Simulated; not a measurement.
A first try at a ladder of methods at one geometry of B2H6OSi, SMILES OBB[SiH3], using the Python package of the program (0.2.0).

`methods_b2h6osi.py`:
```python
# -*- coding: utf-8 -*-
"""One geometry of B2H6OSi, method by method."""

from pathlib import Path
import logging
import sys

import dft as az
from ase import Atoms
import numpy as np

logging.basicConfig(stream=sys.stdout, format="%(name)s: %(message)s")
log = logging.getLogger("calc")
log.setLevel(logging.INFO)


def main():
    atoms = Atoms(["O", "B", "B", "Si", "H", "H", "H", "H", "H", "H"], positions=[
        [-1.034, 2.0887, -1.2501],
        [-0.8119, 1.114, -0.2513],
        [0.4009, 0.0427, -0.4833],
        [0.8778, -1.2926, 0.875],
        [-1.7387, 1.7046, -1.888],
        [-1.4641, 1.0866, 0.73],
        [1.1201, 0.0933, -1.4439],
        [-0.3429, -2.1383, 1.0489],
        [1.9471, -2.1101, 0.4906],
        [1.1288, -0.6403, 2.1749],
    ])
    geometry = az.Crystal.molecule_from_ase(atoms)

    base = geometry.calculation().basis(gaussian="cc-pVDZ").basis(500)

    log.info("functional    E (Ha)        dipole (D)   HOMO (eV)  LUMO (eV)")
    for name in ["r2scan0", "blyp", "hse06", "pbe", "b3lyp"]:
        summary = base.functional(name).forces().orbitals().run(threads=1, pin="off", runs_dir="runs").report
        lines = Path(summary["orbitals_path"]).read_text().splitlines()
        field_of = lambda key: [line.split("=")[1].strip() for line in lines if line.startswith(key)]
        orbitals = [(27.211386 * float(e), s, float(n)) for e, s, n in zip(field_of("Ene="), field_of("Spin="), field_of("Occup="))]
        homo = max(e for e, _, n in orbitals if n > 0.5)
        lumo = min(e for e, _, n in orbitals if n < 0.5)
        dipole = 4.803205 * np.linalg.norm(summary["charge_distribution"]["dipole_moment_e_ang"])
        log.info(f"{name:10s} {summary['free_energy_ev'] / 27.211386246:14.6f} {dipole:9.3f} {homo:11.3f} {lumo:10.3f}")


if __name__ == "__main__":
    main()
```

```console
$ python methods_b2h6osi.py
calc: functional    E (Ha)        dipole (D)   HOMO (eV)  LUMO (eV)
Traceback (most recent call last):
  File "methods_b2h6osi.py", line 47, in <module>
    main()
    ~~~~^^
  File "methods_b2h6osi.py", line 36, in main
    summary = base.functional(name).forces().orbitals().run(threads=1, pin="off", runs_dir="runs").report
              ~~~~~~~~~~~~~~~~~~~~~~~~~~~~~~~~~~~~~~~~~~~~~^^^^^^^^^^^^^^^^^^^^^^^^^^^^^^^^^^^^^^^
  ...
dft.RefusalError: invalid value for `basis.gaussian`: such a run doesn't read basis.ecutwfc; remove what it names
```
(Library frames cut from the traceback.)

What is wrong, and how is it mended?

The fault: a plane-wave cutoff beside a Gaussian basis. Mended:

```diff
--- before
+++ after
@@ -31,3 +31,3 @@
 
-    base = geometry.calculation().basis(gaussian="cc-pVDZ").basis(500)
+    base = geometry.calculation().basis(gaussian="cc-pVDZ")
```

After the fix:

```console
$ python methods_b2h6osi.py
calc: functional    E (Ha)        dipole (D)   HOMO (eV)  LUMO (eV)
calc: r2scan0       -417.838413     1.581      -7.288     -3.292
calc: blyp          -417.893792     1.537      -5.497     -4.141
calc: hse06         -417.662619     1.569      -6.683     -3.801
calc: pbe           -417.623358     1.555      -5.606     -4.363
calc: b3lyp         -417.990360     1.551      -6.850     -3.564
```

What to keep in mind:
- Total energies depend on the basis set; only differences at equal settings carry meaning.
- The geometry is a force-field or estimated start, not a minimum of this method, and the basis set is short of its limit. A lower total doesn't mark the better method: functionals have no common bound, and MP2 and coupled cluster aren't variational.
- b3lyp holds the VWN-RPA fit, as in Gaussian; the form of ORCA and Turbomole is b3lyp5.
- Levels such as HOMO and LUMO are orbital energies: with these approximate functionals they aren't the ionisation energy and electron affinity, and their gap isn't the fundamental gap.
- For Al to Cl the sets with a tight d function, cc-pV(X+d)Z, are usual.
- hse06 follows the composition of plane-wave codes, whose totals differ by tens of mHa, up to about 0.1 Ha, from the form usual in Gaussian-basis programs (wpbeh).
- Wall time of the script: 19 s on 1 thread of Arm Neoverse V2, on a shared host, peak memory 0.25 GiB.
